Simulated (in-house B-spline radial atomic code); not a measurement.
# Mt³⁺: excited configurations

Wanted: excitation energies of Mt³⁺ as differences of total energies (ΔSCF).

Program: in-house B-spline radial atomic code version 1. Level of theory: Dirac-Hartree-Fock, average of configuration, Fermi nucleus, basis-set limit. These are calculated values, not measurements, unless marked.

## 1. Starting point

```
element       : meitnerium (Z = 109)
charge        : +3
electrons     : 106
configuration : [Rn] 5f14 6d5 7s1
Hamiltonian   : Dirac-Coulomb
nucleus       : Fermi, rms radius 6.020 fm
```

The outer shells:

[Rn] 5f14 6d5 7s1
```
[Rn] core
5f [↑↓][↑↓][↑↓][↑↓][↑↓][↑↓][↑↓]
6d [↑ ][↑ ][↑ ][↑ ][↑ ]
7s [↑ ]
```

The boxes draw the filling by Hund's rule, which heavy ions in jj coupling don't follow; these runs average over all states of the configuration.

The configuration is taken from the isoelectronic series, and need not be the lowest at this charge.

Settings, as recorded:

```ini
Z = 109
electrons = 106.0
configuration = [Rn] 5f14 6d5 7s1
hamiltonian = dirac
method = hf
spin_polarised = False
nucleus = fermi
rms_radius = 6.019619753085271
mass_number = 277
atomic_mass = 277.153525
speed_of_light = 137.035999084
```

From the earlier run of the reference: total energy -43923.623293 hartree. Levels, eight at most:

```csv
orbital,occupation,energy (eV),<r> (bohr)
6s1/2,2,-161.70,1.011
6p1/2,2,-122.90,1.083
5f5/2,6,-98.868,0.7630
5f7/2,8,-93.727,0.7816
6p3/2,4,-86.235,1.310
6d3/2,2,-42.563,1.682
6d5/2,3,-40.094,1.775
7s1/2,1,-37.823,2.357
```

## 2. Configuration [Rn] 5f14 6d4 6g1 7s1

Changes to the settings of step 1:

```diff
@@ -2,3 +2,3 @@
 electrons = 106.0
-configuration = [Rn] 5f14 6d5 7s1
+configuration = [Rn] 5f14 6d4 6g1 7s1
 hamiltonian = dirac
```

Results of the run (chosen fields of its result record, rounded):

```text
{
  "status": "converged",
  "iterations": 10,
  "energy [hartree]": {"total": -43922.3673571, "kinetic": 60791.5037694, "nuclear": -119733.269848, "coulomb": 15657.3918849, "exact_exchange": -637.993163674},
  "breit [hartree]": {"gaunt": 79.63945, "retardation": -8.130611, "frequency_dependence": -2.257482},
  "qed [hartree]": {"self_energy": 74.95883, "uehling": -25.34244, "wichmann_kroll": 1.575714},
  "recoil [hartree]": 0.04350517,
  "total_with_corrections [hartree]": -43801.8804011,
  "orbitals [hartree, bohr; first row names the columns]": [
    ["name", "occ", "eps", "<r>"],
    ["1s1/2", 2.0, -6572.6319, 0.010342],
    ["2s1/2", 2.0, -1327.2036, 0.042439],
    ["2p1/2", 2.0, -1288.6203, 0.033253],
    ["2p3/2", 4.0, -946.76336, 0.04607],
    ["3s1/2", 2.0, -357.70071, 0.11201],
    ["3p1/2", 2.0, -339.52469, 0.10394],
    ["3p3/2", 4.0, -256.79494, 0.12671],
    ["3d3/2", 4.0, -228.93644, 0.10831],
    ["3d5/2", 6.0, -214.39437, 0.1146],
    ["4s1/2", 2.0, -103.54015, 0.24068],
    ["4p1/2", 2.0, -94.781292, 0.23663],
    ["4p3/2", 4.0, -71.255256, 0.27769],
    ["4d3/2", 4.0, -57.671921, 0.26971],
    ["4d5/2", 6.0, -53.741487, 0.281],
    ["5s1/2", 2.0, -27.91589, 0.48246],
    ["5p1/2", 2.0, -24.020549, 0.49251],
    ["5p3/2", 4.0, -17.515939, 0.57387],
    ["4f5/2", 6.0, -35.910667, 0.2609],
    ["4f7/2", 8.0, -34.781896, 0.26617],
    ["5d3/2", 4.0, -11.776754, 0.61313],
    ["5d5/2", 6.0, -10.817498, 0.63884],
    ["6s1/2", 2.0, -6.3329495, 1.0079],
    ["6p1/2", 2.0, -4.8952974, 1.0782],
    ["6p3/2", 4.0, -3.5302058, 1.2979],
    ["5f5/2", 6.0, -4.0301666, 0.76132],
    ["5f7/2", 8.0, -3.8413987, 0.77971],
    ["6d3/2", 1.6, -1.911516, 1.6315],
    ["6d5/2", 2.4, -1.8141742, 1.714],
    ["6g7/2", 0.44444, -0.22384677, 10.842],
    ["6g9/2", 0.55556, -0.22392016, 10.836],
    ["7s1/2", 1.0, -1.6669849, 2.2622]
  ],
  "sum_r [bohr^k]": {"-1": 1099.142, "1": 61.46593, "2": 183.2119},
  "energy_minus_base [hartree]": 1.25593604,
  "energy_minus_base_with_corrections [hartree]": 1.25661155
}
```

Wall time 2.2 s (1 thread, shared host).

energy_minus_base is the energy less that of the reference run.

## 3. [Rn] 5f13 6d5 7s1 10f1

Changes to the settings of step 2:

```diff
@@ -2,3 +2,3 @@
 electrons = 106.0
-configuration = [Rn] 5f14 6d4 6g1 7s1
+configuration = [Rn] 5f13 6d5 7s1 10f1
 hamiltonian = dirac
```

Results of the run:

```text
{
  "status": "converged",
  "iterations": 9,
  "energy [hartree]": {"total": -43920.4250792, "kinetic": 60790.9211339, "nuclear": -119694.757276, "coulomb": 15620.1737097, "exact_exchange": -636.762646626},
  "breit [hartree]": {"gaunt": 79.64878, "retardation": -8.132107, "frequency_dependence": -2.257894},
  "qed [hartree]": {"self_energy": 74.96177, "uehling": -25.34312, "wichmann_kroll": 1.575756},
  "recoil [hartree]": 0.04350964,
  "total_with_corrections [hartree]": -43799.9283881,
  "orbitals [hartree, bohr; first row names the columns]": [
    ["name", "occ", "eps", "<r>"],
    ["1s1/2", 2.0, -6572.9926, 0.010342],
    ["2s1/2", 2.0, -1327.5839, 0.04244],
    ["2p1/2", 2.0, -1288.9954, 0.033253],
    ["2p3/2", 4.0, -947.14643, 0.04607],
    ["3s1/2", 2.0, -358.10792, 0.11201],
    ["3p1/2", 2.0, -339.9294, 0.10394],
    ["3p3/2", 4.0, -257.2021, 0.12671],
    ["3d3/2", 4.0, -229.34024, 0.10831],
    ["3d5/2", 6.0, -214.79972, 0.1146],
    ["4s1/2", 2.0, -103.94228, 0.24067],
    ["4p1/2", 2.0, -95.183204, 0.23661],
    ["4p3/2", 4.0, -71.653181, 0.27767],
    ["4d3/2", 4.0, -58.070386, 0.26967],
    ["4d5/2", 6.0, -54.139205, 0.28095],
    ["5s1/2", 2.0, -28.292756, 0.48199],
    ["5p1/2", 2.0, -24.391667, 0.49189],
    ["5p3/2", 4.0, -17.864955, 0.57262],
    ["4f5/2", 6.0, -36.306628, 0.26109],
    ["4f7/2", 8.0, -35.177814, 0.26636],
    ["5d3/2", 4.0, -12.101886, 0.6109],
    ["5d5/2", 6.0, -11.136141, 0.6362],
    ["6s1/2", 2.0, -6.5712565, 1.0002],
    ["6p1/2", 2.0, -5.1205338, 1.0682],
    ["6p3/2", 4.0, -3.7163096, 1.2812],
    ["5f5/2", 5.5714, -4.3373124, 0.75192],
    ["5f7/2", 7.4286, -4.1448141, 0.76918],
    ["6d3/2", 2.0, -2.0363753, 1.5944],
    ["6d5/2", 3.0, -1.9289268, 1.6757],
    ["7s1/2", 1.0, -1.7521904, 2.2274],
    ["10f5/2", 0.42857, -0.13070731, 21.446],
    ["10f7/2", 0.57143, -0.13051186, 21.488]
  ],
  "sum_r [bohr^k]": {"-1": 1098.789, "1": 72.52029, "2": 570.9389},
  "energy_minus_base [hartree]": 3.19821393,
  "energy_minus_base_with_corrections [hartree]": 3.20862453
}
```

Run time: 3.5 s. Hardware: 1 thread, shared host.

## 4. Configuration [Xe] 4f14 5d10 5f14 6s2 6p5 6d6 7s1

Changes to the settings of step 3:

```diff
@@ -2,3 +2,3 @@
 electrons = 106.0
-configuration = [Rn] 5f13 6d5 7s1 10f1
+configuration = [Xe] 4f14 5d10 5f14 6s2 6p5 6d6 7s1
 hamiltonian = dirac
```

Results of the run:

```text
{
  "status": "converged",
  "iterations": 10,
  "energy [hartree]": {"total": -43921.5834041, "kinetic": 60788.5791216, "nuclear": -119758.977569, "coulomb": 15686.5580715, "exact_exchange": -637.743028356},
  "breit [hartree]": {"gaunt": 79.62863, "retardation": -8.129294, "frequency_dependence": -2.256747},
  "qed [hartree]": {"self_energy": 74.95533, "uehling": -25.34163, "wichmann_kroll": 1.575651},
  "recoil [hartree]": 0.04351172,
  "total_with_corrections [hartree]": -43801.1079489,
  "orbitals [hartree, bohr; first row names the columns]": [
    ["name", "occ", "eps", "<r>"],
    ["1s1/2", 2.0, -6572.3829, 0.010342],
    ["2s1/2", 2.0, -1326.9313, 0.042439],
    ["2p1/2", 2.0, -1288.3508, 0.033253],
    ["2p3/2", 4.0, -946.48934, 0.046069],
    ["3s1/2", 2.0, -357.42213, 0.11201],
    ["3p1/2", 2.0, -339.24518, 0.10394],
    ["3p3/2", 4.0, -256.51617, 0.12671],
    ["3d3/2", 4.0, -228.65916, 0.10831],
    ["3d5/2", 6.0, -214.11701, 0.1146],
    ["4s1/2", 2.0, -103.26182, 0.24068],
    ["4p1/2", 2.0, -94.502378, 0.23664],
    ["4p3/2", 4.0, -70.976576, 0.27771],
    ["4d3/2", 4.0, -57.396756, 0.2697],
    ["4d5/2", 6.0, -53.466326, 0.28099],
    ["5s1/2", 2.0, -27.636428, 0.48251],
    ["5p1/2", 2.0, -23.741421, 0.49284],
    ["5p3/2", 4.0, -17.236261, 0.57437],
    ["4f5/2", 6.0, -35.634677, 0.2609],
    ["4f7/2", 8.0, -34.506049, 0.26617],
    ["5d3/2", 4.0, -11.50025, 0.6124],
    ["5d5/2", 6.0, -10.54196, 0.63816],
    ["5f5/2", 6.0, -3.7471509, 0.76043],
    ["5f7/2", 8.0, -3.5591672, 0.77858],
    ["6s1/2", 2.0, -5.9892343, 1.0071],
    ["6p1/2", 1.6667, -4.6036566, 1.0801],
    ["6p3/2", 3.3333, -3.255192, 1.3025],
    ["6d3/2", 2.4, -1.6003049, 1.6638],
    ["6d5/2", 3.6, -1.5006601, 1.757],
    ["7s1/2", 1.0, -1.4120053, 2.3328]
  ],
  "sum_r [bohr^k]": {"-1": 1099.378, "1": 53.06615, "2": 56.62148},
  "energy_minus_base [hartree]": 2.03988901,
  "energy_minus_base_with_corrections [hartree]": 2.02906377
}
```

Run time: 1.8 s. Hardware: 1 thread, shared host.

## 5. [Rn] 5f14 6d4 7s1 9p1

Changes to the settings of step 4:

```diff
@@ -2,3 +2,3 @@
 electrons = 106.0
-configuration = [Xe] 4f14 5d10 5f14 6s2 6p5 6d6 7s1
+configuration = [Rn] 5f14 6d4 7s1 9p1
 hamiltonian = dirac
```

Results of the run:

```text
{
  "status": "converged",
  "iterations": 10,
  "energy [hartree]": {"total": -43922.4696019, "kinetic": 60791.6402578, "nuclear": -119735.826754, "coulomb": 15659.7178242, "exact_exchange": -638.000929706},
  "breit [hartree]": {"gaunt": 79.63971, "retardation": -8.130649, "frequency_dependence": -2.257498},
  "qed [hartree]": {"self_energy": 74.95887, "uehling": -25.34245, "wichmann_kroll": 1.575714},
  "recoil [hartree]": 0.0435052,
  "total_with_corrections [hartree]": -43801.9823961,
  "orbitals [hartree, bohr; first row names the columns]": [
    ["name", "occ", "eps", "<r>"],
    ["1s1/2", 2.0, -6572.6086, 0.010342],
    ["2s1/2", 2.0, -1327.1807, 0.042439],
    ["2p1/2", 2.0, -1288.5974, 0.033253],
    ["2p3/2", 4.0, -946.74056, 0.04607],
    ["3s1/2", 2.0, -357.67815, 0.11201],
    ["3p1/2", 2.0, -339.50213, 0.10394],
    ["3p3/2", 4.0, -256.77242, 0.12671],
    ["3d3/2", 4.0, -228.91386, 0.10831],
    ["3d5/2", 6.0, -214.37179, 0.1146],
    ["4s1/2", 2.0, -103.51774, 0.24068],
    ["4p1/2", 2.0, -94.758899, 0.23663],
    ["4p3/2", 4.0, -71.232894, 0.27769],
    ["4d3/2", 4.0, -57.649502, 0.26971],
    ["4d5/2", 6.0, -53.719075, 0.281],
    ["5s1/2", 2.0, -27.893744, 0.48246],
    ["5p1/2", 2.0, -23.998416, 0.49251],
    ["5p3/2", 4.0, -17.493877, 0.57387],
    ["4f5/2", 6.0, -35.888239, 0.2609],
    ["4f7/2", 8.0, -34.759467, 0.26617],
    ["5d3/2", 4.0, -11.754667, 0.61314],
    ["5d5/2", 6.0, -10.795423, 0.63885],
    ["6s1/2", 2.0, -6.3118279, 1.0079],
    ["6p1/2", 2.0, -4.8742794, 1.0783],
    ["6p3/2", 4.0, -3.5096396, 1.2982],
    ["5f5/2", 6.0, -4.0082819, 0.76139],
    ["5f7/2", 8.0, -3.8195302, 0.77978],
    ["6d3/2", 1.6, -1.8917602, 1.6329],
    ["6d5/2", 2.4, -1.7946137, 1.7157],
    ["7s1/2", 1.0, -1.6503635, 2.2638],
    ["9p1/2", 0.33333, -0.34483969, 8.5894],
    ["9p3/2", 0.66667, -0.3168258, 9.3572]
  ],
  "sum_r [bohr^k]": {"-1": 1099.166, "1": 59.73899, "2": 142.7251},
  "energy_minus_base [hartree]": 1.15369129,
  "energy_minus_base_with_corrections [hartree]": 1.15461656
}
```

It took 1.9 s on 1 thread, shared host.

## 6. [Rn] 5f13 6d5 7s1 8s1

Changes to the settings of step 5:

```diff
@@ -2,3 +2,3 @@
 electrons = 106.0
-configuration = [Rn] 5f14 6d4 7s1 9p1
+configuration = [Rn] 5f13 6d5 7s1 8s1
 hamiltonian = dirac
```

Results of the run:

```text
{
  "status": "converged",
  "iterations": 13,
  "energy [hartree]": {"total": -43920.9672073, "kinetic": 60791.7334106, "nuclear": -119714.860935, "coulomb": 15638.9398009, "exact_exchange": -636.77948345},
  "breit [hartree]": {"gaunt": 79.64938, "retardation": -8.13217, "frequency_dependence": -2.257857},
  "qed [hartree]": {"self_energy": 74.96273, "uehling": -25.34349, "wichmann_kroll": 1.575776},
  "recoil [hartree]": 0.0435102,
  "total_with_corrections [hartree]": -43800.4693226,
  "orbitals [hartree, bohr; first row names the columns]": [
    ["name", "occ", "eps", "<r>"],
    ["1s1/2", 2.0, -6572.8112, 0.010342],
    ["2s1/2", 2.0, -1327.4038, 0.04244],
    ["2p1/2", 2.0, -1288.8149, 0.033253],
    ["2p3/2", 4.0, -946.96618, 0.04607],
    ["3s1/2", 2.0, -357.92845, 0.11201],
    ["3p1/2", 2.0, -339.74963, 0.10394],
    ["3p3/2", 4.0, -257.02238, 0.12671],
    ["3d3/2", 4.0, -229.16045, 0.10831],
    ["3d5/2", 6.0, -214.61995, 0.1146],
    ["4s1/2", 2.0, -103.7631, 0.24066],
    ["4p1/2", 2.0, -95.003687, 0.23661],
    ["4p3/2", 4.0, -71.473739, 0.27767],
    ["4d3/2", 4.0, -57.890855, 0.26968],
    ["4d5/2", 6.0, -53.959687, 0.28095],
    ["5s1/2", 2.0, -28.114233, 0.48198],
    ["5p1/2", 2.0, -24.212601, 0.49189],
    ["5p3/2", 4.0, -17.686144, 0.57264],
    ["4f5/2", 6.0, -36.127076, 0.26109],
    ["4f7/2", 8.0, -34.998261, 0.26636],
    ["5d3/2", 4.0, -11.923051, 0.61092],
    ["5d5/2", 6.0, -10.957379, 0.63623],
    ["6s1/2", 2.0, -6.3953023, 1.0003],
    ["6p1/2", 2.0, -4.9436996, 1.0686],
    ["6p3/2", 4.0, -3.541039, 1.2823],
    ["5f5/2", 5.5714, -4.1588995, 0.75207],
    ["5f7/2", 7.4286, -3.9664418, 0.76934],
    ["6d3/2", 2.0, -1.863015, 1.598],
    ["6d5/2", 3.0, -1.7563142, 1.6801],
    ["7s1/2", 1.0, -1.5339804, 2.1345],
    ["8s1/2", 1.0, -0.73483731, 4.7238]
  ],
  "sum_r [bohr^k]": {"-1": 1098.973, "1": 55.70948, "2": 75.20522},
  "energy_minus_base [hartree]": 2.65608585,
  "energy_minus_base_with_corrections [hartree]": 2.66768999
}
```

Run time: 2.2 s. Hardware: 1 thread, shared host.

## 7. [Rn] 5f14 6d5 10g1

Changes to the settings of step 6:

```diff
@@ -2,3 +2,3 @@
 electrons = 106.0
-configuration = [Rn] 5f13 6d5 7s1 8s1
+configuration = [Rn] 5f14 6d5 10g1
 hamiltonian = dirac
```

Results of the run:

```text
{
  "status": "converged",
  "iterations": 9,
  "energy [hartree]": {"total": -43922.3242888, "kinetic": 60790.0943079, "nuclear": -119734.40098, "coulomb": 15660.3355099, "exact_exchange": -638.35312656},
  "breit [hartree]": {"gaunt": 79.63758, "retardation": -8.130492, "frequency_dependence": -2.25756},
  "qed [hartree]": {"self_energy": 74.95397, "uehling": -25.34063, "wichmann_kroll": 1.575611},
  "recoil [hartree]": 0.04350492,
  "total_with_corrections [hartree]": -43801.8423175,
  "orbitals [hartree, bohr; first row names the columns]": [
    ["name", "occ", "eps", "<r>"],
    ["1s1/2", 2.0, -6572.6062, 0.010342],
    ["2s1/2", 2.0, -1327.171, 0.042439],
    ["2p1/2", 2.0, -1288.5897, 0.033253],
    ["2p3/2", 4.0, -946.73173, 0.04607],
    ["3s1/2", 2.0, -357.66943, 0.11201],
    ["3p1/2", 2.0, -339.49439, 0.10394],
    ["3p3/2", 4.0, -256.76514, 0.12671],
    ["3d3/2", 4.0, -228.90657, 0.10831],
    ["3d5/2", 6.0, -214.36459, 0.1146],
    ["4s1/2", 2.0, -103.50999, 0.24069],
    ["4p1/2", 2.0, -94.752858, 0.23663],
    ["4p3/2", 4.0, -71.226612, 0.27769],
    ["4d3/2", 4.0, -57.644412, 0.26971],
    ["4d5/2", 6.0, -53.713888, 0.28099],
    ["5s1/2", 2.0, -27.88619, 0.48251],
    ["5p1/2", 2.0, -23.994156, 0.49248],
    ["5p3/2", 4.0, -17.488199, 0.57378],
    ["4f5/2", 6.0, -35.882538, 0.2609],
    ["4f7/2", 8.0, -34.753747, 0.26617],
    ["5d3/2", 4.0, -11.750396, 0.61304],
    ["5d5/2", 6.0, -10.790685, 0.63877],
    ["6s1/2", 2.0, -6.3044817, 1.0113],
    ["6p1/2", 2.0, -4.8840208, 1.0818],
    ["6p3/2", 4.0, -3.5302405, 1.3018],
    ["5f5/2", 6.0, -4.0042026, 0.76259],
    ["5f7/2", 8.0, -3.8152425, 0.78112],
    ["6d3/2", 2.0, -1.9126985, 1.6489],
    ["6d5/2", 3.0, -1.8168641, 1.7349],
    ["10g7/2", 0.44444, -0.080440916, 34.752],
    ["10g9/2", 0.55556, -0.08046818, 34.737]
  ],
  "sum_r [bohr^k]": {"-1": 1099.152, "1": 84.93496, "2": 1408.258},
  "energy_minus_base [hartree]": 1.29900437,
  "energy_minus_base_with_corrections [hartree]": 1.29469517
}
```

Run time: 6.3 s. Hardware: 1 thread, shared host.

## 8. The excitation energies

| net move | configuration | energy above the reference (eV) | with Breit, QED, recoil (eV) | largest <r> (bohr) |
| --- | --- | --- | --- | --- |
| 6d → 9p | [Rn] 5f14 6d4 7s1 9p1 | 31.394 | 31.419 | 9.36 |
| 6d → 6g | [Rn] 5f14 6d4 6g1 7s1 | 34.176 | 34.194 | 10.8 |
| 7s → 10g | [Rn] 5f14 6d5 10g1 | 35.348 | 35.230 | 34.8 |
| 6p → 6d | [Xe] 4f14 5d10 5f14 6s2 6p5 6d6 7s1 | 55.508 | 55.214 | 2.33 |
| 5f → 8s | [Rn] 5f13 6d5 7s1 8s1 | 72.276 | 72.592 | 4.72 |
| 5f → 10f | [Rn] 5f13 6d5 7s1 10f1 | 87.028 | 87.311 | 21.5 |

Quantum defects of the promoted electron, δ = n − ζ/√(−2ε) with ζ = 4 and ε its orbital energy in hartree:

| promotion | δ |
| --- | --- |
| 6d → 9p | 4.047 |
| 7s → 10g | 0.028 |
| 5f → 8s | 4.700 |
| 5f → 10f | 2.173 |

What this shows: At the bottom stands 6d → 9p (31.394 eV), at the top 5f → 10f (87.028 eV). 3 of them lie more than 2 % above the ionisation threshold that Koopmans' theorem gives (37.823 eV), where such states can decay by emitting an electron. Of those tabulated, the defect is largest for 8s (4.70) and least for 10g (0.03): low angular momentum penetrates the core, high angular momentum stays outside it. Two partly filled shells share a symmetry and can mix in the average, which may lower the energy, for: 5f → 8s; 5f → 10f. These are averages over configurations, without correlation, not spectroscopic levels.
